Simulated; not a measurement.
# Si3Sn: one candidate of a structure search, part 4 of 4

Aim: relax a trial structure of Si3Sn and see where it ends.

DFT PBE, scalar-relativistic, plane waves, PAW. The steps go on from the part before.

## (7) Relaxing again on a mesh for the new cell

input.yaml

```yaml
crystal:
  lattice:
    - [2.3243805743, -2.324496561, 0.0]
    - [2.3243805743, 2.324496561, 0.0]
    - [0.0, 0.0, 6.7850030464]
  atoms:
    - { symbol: Si, position: [0.0, 0.0, 0.6846983575] }
    - { symbol: Si, position: [0.0, 0.0, 0.3153016425] }
    - { symbol: Si, position: [0.5, 0.5, 0.5] }
    - { symbol: Sn, position: [0.5, 0.5, 0.0] }
basis:
  ecutwfc: 420
kpoints:
  mp_grid: { grid: [14, 14, 8] }
hamiltonian:
  xc: pbe
scf:
  occupations: { method: gaussian, width: 0.1 }
output:
  forces: true
  stress: true
  eigenvalues: true
  write_density: true
  write_potential: true
  elf: true
  volumetric_format: npy
relax:
  adjacent_minimum: "off"
  f_tol: 0.01
  max_steps: 80
  cell: { stress_tol: 0.05 }
```

Run with:

```
> dft run input.yaml --threads 1 --pin off --max-ram 2560MiB --backend cpu --events-out ev --progress --plain --runs-dir out
```

The log of the run:

```text
Warning: 8 symmetry operations that the atoms keep within the bar at which the run's group was sought (crystal.symmetry.tolerance 1.0e-5, or twice it) were not taken beside the 8 unitary ones that the detection took (of a slab, those that keep its plane). If the more symmetric cell is meant, write the vectors of crystal.lattice to more decimals, or, with the positions in fractional coordinates, give it by lengths and angles (which lays the cell in the standard orientation, to which the deck's other Cartesian keys then refer), with the lengths that are meant to be equal typed equal, the angles likewise, and each angle that the symmetry fixes typed at its exact value (of a frozen-density pass: in the run whose state it reads). The detection then takes those 8 too, where the atoms keep them as a group. The lattice (crystal.lattice as typed, or as saved on a frozen-density pass laid at its state's geometry) misses each of them by more than the tolerance, the farthest off changing a squared length by the fraction 1.0e-4. The run does not impose them: its cell is that one, or, where this deck is also told that its lattice was moved onto its group, that cell laid onto the operations that were taken. If the cell is strained on purpose, what lies past the tolerance is rightly left out.
Warning: RAYON_NUM_THREADS=1 ignored (pool sized by the plan → 1); use --threads N
Engine: dft, x86_64-unknown-linux-gnu
Pseudopotentials: kind: paw
Pseudopotential: Si, paw, valence charge 4, recommended cutoff 420 eV (normal), Si.paw
Pseudopotential: Sn, paw, valence charge 14, recommended cutoff 420 eV (normal), Sn.paw
Functional definition: PBE
  parameter kappa = 0.804
  parameter beta = 0.06672455060314922
  exchange = pbe_x(kappa = kappa, mu = beta*pi^2/3)
  correlation = pbe_c(beta = beta)
Crystal: 4 atoms, lattice volume = 73.319 Å³
Basis set: ecut = 420 eV, 1455 PW (Γ), exchange–correlation on 48×48×96 points (8 copies of the dense FFT grid, shifted against one another)
Bands: 17, of which v1, the nominal top of the filled ones, is band 13 counted from 1 (12 counted from 0)
Symmetry: 8 space group operations
Space group: Cmmm (ITA 65), of the structure as read, at distance tolerance 4.2e-5 Å
k-points: 285 of 1568
Non-local potential: Si, projectors of the file, l = 0: 2, l = 1: 2, l = 2: 2
Non-local potential: Sn, projectors of the file, l = 0: 2, l = 1: 2, l = 2: 2, l = 3: 2
PAW form: soft (Blöchl's): semilocal exchange-correlation on the pseudo side does not see the compensation charge
PAW one-centre angular grid: Si, 110 points (default); XC on 64 Gauss nodes
PAW one-centre angular grid: Sn, 590 points (default); XC on 64 Gauss nodes
Initial density: superposition of atomic densities (neutral atoms: chi_scale 0, normalization atom), corrected by the library's trained network
Initial wavefunctions: pseudopotential atomic-orbital guess
Functional: x = pbe(κ = 0.804, μ = 0.2195149727645171), c = pbe(β = 0.06672455060314922)
SCF iter   1: F=—  HF=-7929.926658 eV  |F-HF|=—  |Δ(HF+E_count)|=         —  Δρ=1.74e-3  dr2=2.31e-3  ethr=1.77e-3  ⟨swp⟩=6.8  Hψ=62589  notcnv=0  defer=28
automatic band count: the SCF goes on with 21 bands, as 17 were too few: the levels above may hold too much charge
preconditioner: auto → Kerker (q_TF=auto, 2.295 Å⁻¹)  [metal: Δε(μ)=0.000 eV  Ē_g=15.361 eV  σ=0.100 eV  W_gap=0.00  n_scr=16 (ndim 8)  ℏωp=22.1 eV  f_vac=0.000  D(μ)=1.97/eV (n_scr^D=16)]
SCF iter   2: F=—  HF=-7929.926185 eV  |F-HF|=—  |Δ(HF+E_count)|=   4.73e-4  Δρ=8.87e-4  dr2=5.04e-4  ethr=8.90e-6  ⟨swp⟩=2.9  Hψ=11960  notcnv=0  defer=36
SCF iter   3: F=—  HF=-7929.926295 eV  |F-HF|=—  |Δ(HF+E_count)|=   1.10e-4  Δρ=2.57e-4  dr2=6.06e-5  ethr=1.94e-6  ⟨swp⟩=2.2  Hψ=7307  notcnv=0  defer=36
SCF iter   4: F=—  HF=-7929.926323 eV  |F-HF|=—  |Δ(HF+E_count)|=   2.76e-5  Δρ=8.02e-5  dr2=9.75e-6  ethr=2.33e-7  ⟨swp⟩=2.1  Hψ=8883  notcnv=0  defer=36
SCF iter   5: F=—  HF=-7929.926322 eV  |F-HF|=—  |Δ(HF+E_count)|=   1.21e-6  Δρ=1.42e-5  dr2=1.58e-7  ethr=3.75e-8  ⟨swp⟩=2.9  Hψ=9062  notcnv=0  defer=36
SCF iter   6: F=-7929.926322 eV  HF=-7929.926322 eV  |F-HF|=4.16e-9  |Δ(HF+E_count)|=   9.50e-9  Δρ=4.13e-6  dr2=1.70e-8  ethr=3.85e-10  ⟨swp⟩=11.8  Hψ=39318  notcnv=0
SCF 1 converged in 6 iterations: F = -7929.926322 eV  dr2 = 1.70e-8
relax step   1: F+E_penalty+E_count = -7929.92632161 eV  Δ(F+E_penalty+E_count) = +0.000e0 eV  max|allowed force component| = 6.561e-2 eV/Å  Δτ_max = 0.0000 Å  P = -0.052 GPa  Ω = 73.319 Å³  (6 SCF iters, dr2 threshold 1.00e-7 eV, accepted)
Crystal: 4 atoms, lattice volume = 73.071 Å³
Bands: 21, of which v1, the nominal top of the filled ones, is band 13 counted from 1 (12 counted from 0)
Initial density: handed on by an earlier stage of this run
Initial wavefunctions: those handed on with the density
iter 1 solved again at ethr=4.29e-7 eV; its pass at ethr=3.10e-3 eV (dr2=1.11e-4 eV) is discarded
SCF iter   1: F=—  HF=-7929.926914 eV  |F-HF|=—  |Δ(HF+E_count)|=         —  Δρ=2.29e-4  dr2=1.08e-4  ethr=4.29e-7  ⟨swp⟩=2.0  Hψ=34704  notcnv=0
preconditioner: auto → Kerker (q_TF=auto, 2.297 Å⁻¹)  [metal: Δε(μ)=0.005 eV  Ē_g=15.361 eV  σ=0.100 eV  W_gap=0.03  n_scr=16 (ndim 8)  ℏωp=22.1 eV  f_vac=0.000  D(μ)=1.94/eV (n_scr^D=16)]
SCF iter   2: F=—  HF=-7929.926929 eV  |F-HF|=—  |Δ(HF+E_count)|=   1.52e-5  Δρ=1.41e-4  dr2=3.77e-5  ethr=4.17e-7  ⟨swp⟩=1.0  Hψ=5985  notcnv=0
SCF iter   3: F=-7929.926922 eV  HF=-7929.926922 eV  |F-HF|=4.69e-8  |Δ(HF+E_count)|=   7.11e-6  Δρ=1.73e-5  dr2=2.18e-7  ethr=1.03e-9  ⟨swp⟩=10.1  Hψ=45070  notcnv=0
SCF 2 converged in 3 iterations: F = -7929.926922 eV  dr2 = 2.18e-7
relax step   2: F+E_penalty+E_count = -7929.92692159 eV  Δ(F+E_penalty+E_count) = -6.000e-4 eV  max|allowed force component| = 2.832e-2 eV/Å  Δτ_max = 0.0067 Å  P = +0.087 GPa  Ω = 73.071 Å³  energy of the carried Pulay correction = +5.348e-5 eV  (3 SCF iters, dr2 threshold 2.69e-7 eV, accepted)
Crystal: 4 atoms, lattice volume = 73.137 Å³
iter 1 solved again at ethr=8.31e-7 eV; its pass at ethr=3.10e-3 eV (dr2=2.16e-4 eV) is discarded
SCF iter   1: F=—  HF=-7929.927032 eV  |F-HF|=—  |Δ(HF+E_count)|=         —  Δρ=2.25e-4  dr2=2.24e-4  ethr=8.31e-7  ⟨swp⟩=1.7  Hψ=30633  notcnv=0
preconditioner: auto → Kerker (q_TF=auto, 2.296 Å⁻¹)  [metal: Δε(μ)=0.006 eV  Ē_g=15.355 eV  σ=0.100 eV  W_gap=0.04  n_scr=16 (ndim 8)  ℏωp=22.1 eV  f_vac=0.000  D(μ)=1.88/eV (n_scr^D=16)]
SCF iter   2: F=—  HF=-7929.927010 eV  |F-HF|=—  |Δ(HF+E_count)|=   2.19e-5  Δρ=1.33e-4  dr2=7.44e-5  ethr=8.31e-7  ⟨swp⟩=1.0  Hψ=5985  notcnv=0
SCF iter   3: F=—  HF=-7929.927023 eV  |F-HF|=—  |Δ(HF+E_count)|=   1.25e-5  Δρ=1.65e-5  dr2=1.95e-7  ethr=2.86e-7  ⟨swp⟩=1.5  Hψ=6206  notcnv=0
SCF iter   4: F=-7929.927023 eV  HF=-7929.927023 eV  |F-HF|=5.00e-9  |Δ(HF+E_count)|=   1.81e-7  Δρ=5.28e-6  dr2=2.18e-8  ethr=3.11e-10  ⟨swp⟩=10.4  Hψ=39371  notcnv=0
SCF 3 converged in 4 iterations: F = -7929.927023 eV  dr2 = 2.18e-8
relax step   3: F+E_penalty+E_count = -7929.92702292 eV  Δ(F+E_penalty+E_count) = -1.013e-4 eV  max|allowed force component| = 6.180e-4 eV/Å  Δτ_max = 0.0031 Å  P = -0.043 GPa  Ω = 73.137 Å³  energy of the carried Pulay correction = +3.923e-5 eV  (4 SCF iters, dr2 threshold 8.09e-8 eV, accepted)
Crystal: 4 atoms, lattice volume = 73.090 Å³
iter 1 solved again at ethr=2.01e-8 eV; its pass at ethr=3.10e-3 eV (dr2=5.23e-6 eV) is discarded
SCF iter   1: F=—  HF=-7929.927045 eV  |F-HF|=—  |Δ(HF+E_count)|=         —  Δρ=7.26e-5  dr2=5.84e-6  ethr=2.01e-8  ⟨swp⟩=2.1  Hψ=34347  notcnv=0
preconditioner: auto → Kerker (q_TF=auto, 2.297 Å⁻¹)  [metal: Δε(μ)=0.001 eV  Ē_g=15.352 eV  σ=0.100 eV  W_gap=0.01  n_scr=16 (ndim 8)  ℏωp=22.1 eV  f_vac=0.000  D(μ)=1.85/eV (n_scr^D=16)]
SCF iter   2: F=—  HF=-7929.927072 eV  |F-HF|=—  |Δ(HF+E_count)|=   2.70e-5  Δρ=4.53e-5  dr2=2.28e-6  ethr=2.01e-8  ⟨swp⟩=1.0  Hψ=5988  notcnv=0
SCF iter   3: F=-7929.927072 eV  HF=-7929.927072 eV  |F-HF|=4.68e-9  |Δ(HF+E_count)|=   4.76e-7  Δρ=3.57e-6  dr2=1.13e-8  ethr=5.69e-11  ⟨swp⟩=8.0  Hψ=37122  notcnv=0
SCF 4 converged in 3 iterations: F = -7929.927072 eV  dr2 = 1.13e-8
relax step   4: F+E_penalty+E_count = -7929.92707176 eV  Δ(F+E_penalty+E_count) = -4.885e-5 eV  max|allowed force component| = 1.550e-3 eV/Å  Δτ_max = 0.0003 Å  P = -0.017 GPa  Ω = 73.090 Å³  energy of the carried Pulay correction = +4.932e-5 eV  (3 SCF iters, dr2 threshold 1.48e-8 eV, accepted)
Initial wavefunctions: pseudopotential atomic-orbital guess (no wavefunctions were taken with the density)
iter 1 solved again at ethr=3.76e-7 eV; its pass at ethr=3.10e-3 eV (dr2=9.76e-5 eV) is discarded
SCF iter   1: F=—  HF=-7929.926994 eV  |F-HF|=—  |Δ(HF+E_count)|=         —  Δρ=4.80e-6  dr2=1.66e-8  ethr=3.76e-7  ⟨swp⟩=2.9  Hψ=47950  notcnv=0
eigensolver tolerance schedule: the retry pair's looser diagonalisation over-reported the residual by 5893.07 of it (diagonalisation noise at 2.50 of the residual, at the tolerance the schedule requests for it); recorded, not acted on — ethr = c·dr2/N_el stays at c = 1.0e-1
preconditioner: auto → Kerker (q_TF=auto, 2.297 Å⁻¹)  [metal: Δε(μ)=0.003 eV  Ē_g=15.351 eV  σ=0.100 eV  W_gap=0.02  n_scr=16 (ndim 8)  ℏωp=22.1 eV  f_vac=0.000  D(μ)=1.86/eV (n_scr^D=16)]
SCF iter   2: F=—  HF=-7929.927023 eV  |F-HF|=—  |Δ(HF+E_count)|=   2.85e-5  Δρ=2.52e-6  dr2=4.14e-9  ethr=6.37e-11  ⟨swp⟩=3.1  Hψ=11357  notcnv=0
SCF iter   3: F=—  HF=-7929.927023 eV  |F-HF|=—  |Δ(HF+E_count)|=  4.31e-10  Δρ=1.02e-6  dr2=1.02e-9  ethr=1.59e-11  ⟨swp⟩=2.2  Hψ=9762  notcnv=0
SCF iter   4: F=—  HF=-7929.927023 eV  |F-HF|=—  |Δ(HF+E_count)|=  4.00e-11  Δρ=3.44e-7  dr2=9.00e-11  ethr=3.91e-12  ⟨swp⟩=2.2  Hψ=8129  notcnv=0
SCF iter   5: F=-7929.927023 eV  HF=-7929.927023 eV  |F-HF|=0.00e0  |Δ(HF+E_count)|=  1.00e-11  Δρ=8.36e-8  dr2=5.87e-12  ethr=1.00e-12  ⟨swp⟩=6.7  Hψ=25950  notcnv=0
SCF 5 converged in 5 iterations: F = -7929.927023 eV  dr2 = 5.87e-12
relax step   5: F+E_penalty+E_count = -7929.92702284 eV  Δ(F+E_penalty+E_count) = +4.892e-5 eV  max|allowed force component| = 1.518e-3 eV/Å  Δτ_max = 0.0000 Å  P = -0.017 GPa  Ω = 73.090 Å³  stress off target by 3.85e-2 GPa  SCF on the basis re-selected at this cell (its energy is not comparable with the rows above)  (5 SCF iters)
basis re-selected at this cell: Δ(F+E_penalty+E_count) = +4.892e-5 eV, ΔP = -0.000 GPa vs the last step (what re-selecting the basis moved, of the pressure what is left beyond the Pulay correction that the steps carried, after the strain that the cell walked since its last selection, with what the two solves' SCF thresholds leave and, on support functions, any second-order correction that the steps lacked; it is no measure of the basis error at this ecutwfc). This SCF's stress stands 3.85e-2 GPa from its target on what of the cell is left free (relax.cell.stress_tol is 5.00e-2 GPa) and its largest allowed force component is 1.52e-3 eV/Å (relax.f_tol is 1.00e-2 eV/Å): within both
SCF converged after 5 iterations
Free energy (F): -7929.927023 eV
Harris-Foulkes:  -7929.927023 eV  (|F-HF|=0.00e0)
Internal energy: -7929.917747 eV  (E = F + TS)
E sigma→0 (E₀):  -7929.922385 eV
Entropy (-TS):   -0.009275 eV (-2.319 meV/atom)
Fermi energy:    10.275888 eV
--- Per-component energies (eV) ---
  E_band       = -33.165441
  E_kinetic    = 306.076299
  E_local      = -1132.102039  (includes V_loc(G=0)·N_el)
  E_nonlocal   = 44.053968
  E_hartree    = 672.736481
  E_xc         = -549.718961
  E_vxc        = -238.148627  (∫ρ·V_xc dr)
  E_paw        = -5671.322442  (= ΣΔE_a)
  E_vpaw       = -358.518030  (= ΣTr[D̂ρ^β])
  E_aug_tail   = 0.000021  (compensation charges beyond the density's cutoff)
  E_ewald      = -1599.641074
  E_smearing   = -0.009275  (= −TS)
  E_closure    = -0.000000  (closes the sum)
  Σ components = -7929.927023   (vs F -7929.927023, Δ=0.00e0)
--- Forces (eV/Å), atoms counted from 1 ---
  atom   1  Si     0.00000000    -0.00000000    -0.00151788
  atom   2  Si    -0.00000000     0.00000000     0.00151788
  atom   3  Si     0.00000000     0.00000000     0.00000000
  atom   4  Sn    -0.00000000    -0.00000000     0.00000000
  max |Σ_I F_I| component: 2.17e-19 eV/Å
--- Stress (GPa, compression-positive) ---
       -0.038456      -0.000000      -0.000000
       -0.000000      -0.037598      -0.000000
       -0.000000      -0.000000       0.024920
  P = ⅓ Tr σ = -0.0170 GPa (-0.170 kbar)
--- Band table (eV; the first three rows and the last of 285) ---
  k-point 0: bands = ["-11.4801", "-11.4039", "-11.3171", "-11.3171", "-11.2729", "-3.1366", "0.6300", "0.9696", "8.9880", "8.9899", "9.6026", "9.8109", "10.6844", "12.6344", "13.0269", "13.0283", "13.9652", "13.9663", "14.0990", "16.3368", "16.3521"]
  k-point 1: bands = ["-11.4801", "-11.4039", "-11.3171", "-11.3171", "-11.2729", "-3.1099", "0.0881", "1.6307", "8.4952", "9.0043", "9.0062", "10.1605", "11.3599", "12.6448", "12.7277", "12.7291", "14.1743", "14.3757", "14.3768", "16.1687", "16.5359"]
  k-point 2: bands = ["-11.4801", "-11.4037", "-11.3171", "-11.3171", "-11.2729", "-3.0394", "-0.4550", "2.5388", "7.1921", "9.0456", "9.0475", "10.2161", "12.1843", "12.3093", "12.3106", "12.6707", "14.6102", "15.1295", "15.1306", "15.8732", "17.0316"]
  k-point 284: bands = ["-11.4043", "-11.3768", "-11.3768", "-11.3014", "-11.2003", "2.5285", "3.8700", "4.2725", "4.2731", "5.3090", "5.6843", "6.5240", "6.5250", "9.7069", "10.7114", "11.2493", "11.2503", "12.1437", "12.8851", "13.0273", "13.0283"]
--- Relaxed structure (4 steps of the walk, 4 accepted, 1 SCFs on fresh bases) ---
  F+E_penalty+E_count = -7929.92702284 eV   max|allowed force component| = 1.518e-3 eV/Å   (the final SCF, on the basis selected at the relaxed cell)
  cell:  # Å, volume = 73.0904 Å³
    - [2.3220756520261654, -2.3223895131888264, 0.0]
    - [2.3220756520261654, 2.3223895131888264, 0.0]
    - [0.0, 0.0, 6.776708520819441]
  atoms:
    - { symbol: Si, position: [0.0, 0.0, 0.6861848146756555] }
    - { symbol: Si, position: [0.0, 0.0, 0.31381518532434455] }
    - { symbol: Si, position: [0.49999999999999994, 0.49999999999999994, 0.5] }
    - { symbol: Sn, position: [0.49999999999999994, 0.49999999999999994, 0.0] }
```

Wall time 3.5 min (1 thread of Intel Xeon at 2.50GHz (Skylake/Cascade Lake), shared host); peak memory 0.66 GiB.

Step by step:

```
step  energy from step 1 (eV/cell)  largest force component (eV/Å)  pressure (GPa)  volume (Å³)
   1                        0.0000                          0.0656           -0.05        73.32
   2                       -0.0006                          0.0283            0.09        73.07
   3                       -0.0007                          0.0006           -0.04        73.14
   4                       -0.0008                          0.0015           -0.02        73.09
   5                       -0.0007                          0.0015           -0.02        73.09
```

Step 1 is the start. Step 5 repeats the geometry before it on a plane-wave basis chosen anew for that cell, so its energy need not be comparable with the rows above.

|  | before | after | change |
| --- | --- | --- | --- |
| a (Å) | 3.287 | 3.284 | -0.1 % |
| b (Å) | 3.287 | 3.284 | -0.1 % |
| c (Å) | 6.785 | 6.777 | -0.1 % |
| volume (Å³/atom) | 18.33 | 18.27 | -0.3 % |
| shortest distance (Å) | 2.506 | 2.523 | +0.7 % |
| space group (0.01 Å) | P4/mmm | P4/mmm | same |

Density in a lattice plane of the grid's cell (edges 3.28 and 6.78 Å, at 0.500 of the third edge), which holds Si and Sn.

Values in e/Å³, 12 rows by 6 columns:
```
 0.13  0.25  1.37  3.80  1.37  0.25
 0.11  0.14  0.23  0.32  0.23  0.14
 0.12  0.12  0.13  0.13  0.13  0.12
 0.15  0.17  0.22  0.24  0.22  0.17
 0.16  0.24  0.37  0.31  0.37  0.24
 0.15  0.27  0.30  0.06  0.30  0.27
 0.16  0.24  0.37  0.31  0.37  0.24
 0.15  0.17  0.22  0.24  0.22  0.17
 0.12  0.12  0.13  0.13  0.13  0.12
 0.11  0.14  0.23  0.32  0.23  0.14
 0.13  0.25  1.37  3.80  1.37  0.25
 0.15  0.37  4.34 15.11  4.34  0.37
```
Columns run along the first of these edges and rows up along the second, over one cell in 6 and 12 even steps from the bottom left corner. Atoms in the plane (fractional): Si at (0.50, 0.50), Sn at (0.50, 0.00).

ELF in the same plane.

Values, 12 rows by 6 columns:
```
0.26 0.32 0.30 0.14 0.30 0.32
0.19 0.24 0.28 0.28 0.28 0.24
0.20 0.20 0.20 0.20 0.20 0.20
0.23 0.33 0.51 0.56 0.51 0.33
0.19 0.46 0.66 0.48 0.66 0.46
0.15 0.48 0.42 0.57 0.42 0.48
0.19 0.46 0.66 0.48 0.66 0.46
0.23 0.33 0.51 0.56 0.51 0.33
0.20 0.20 0.20 0.20 0.20 0.20
0.19 0.24 0.28 0.28 0.28 0.24
0.26 0.32 0.30 0.14 0.30 0.32
0.30 0.33 0.12 0.00 0.12 0.33
```
Columns run along the first of these edges and rows up along the second, over one cell in 6 and 12 even steps from the bottom left corner. Atoms in the plane (fractional): Si at (0.50, 0.50), Sn at (0.50, 0.00).

Both are smooth fields of the valence electrons: close to the nuclei they are not physical.

Outside the cores ELF peaks at 0.84 beside Si, off the lines to its neighbours, 0.9 Å from Si; 0.75 on the Si–Si line, 0.9 Å from Si.

## (8) What came out

The summary covers parts 1 to 4. Changes of volume or cell count from the first structure of part 1.

```
                              quantity                                                                      value
symmetry at the end (tolerance 0.05 Å)                                               space group P4/mmm (No. 123)
                     conventional cell  a = 3.284 Å, b = 3.284 Å, c = 6.777 Å, α = 90.00°, β = 90.00°, γ = 90.00°
                                volume                                                              18.27 Å³/atom
     energy over the elements, grey Sn                                                              +0.43 eV/atom
                       gap on the mesh                                                               none (metal)
```

The symmetry goes from space group Cmmm (No. 65) to space group P4/mmm (No. 123), and the volume per atom shrinks by 0.8 % from the first guess. With a positive formation energy it can't be a ground state. No finished test with a distortion of lower symmetry is shown, so the end may be a saddle point.
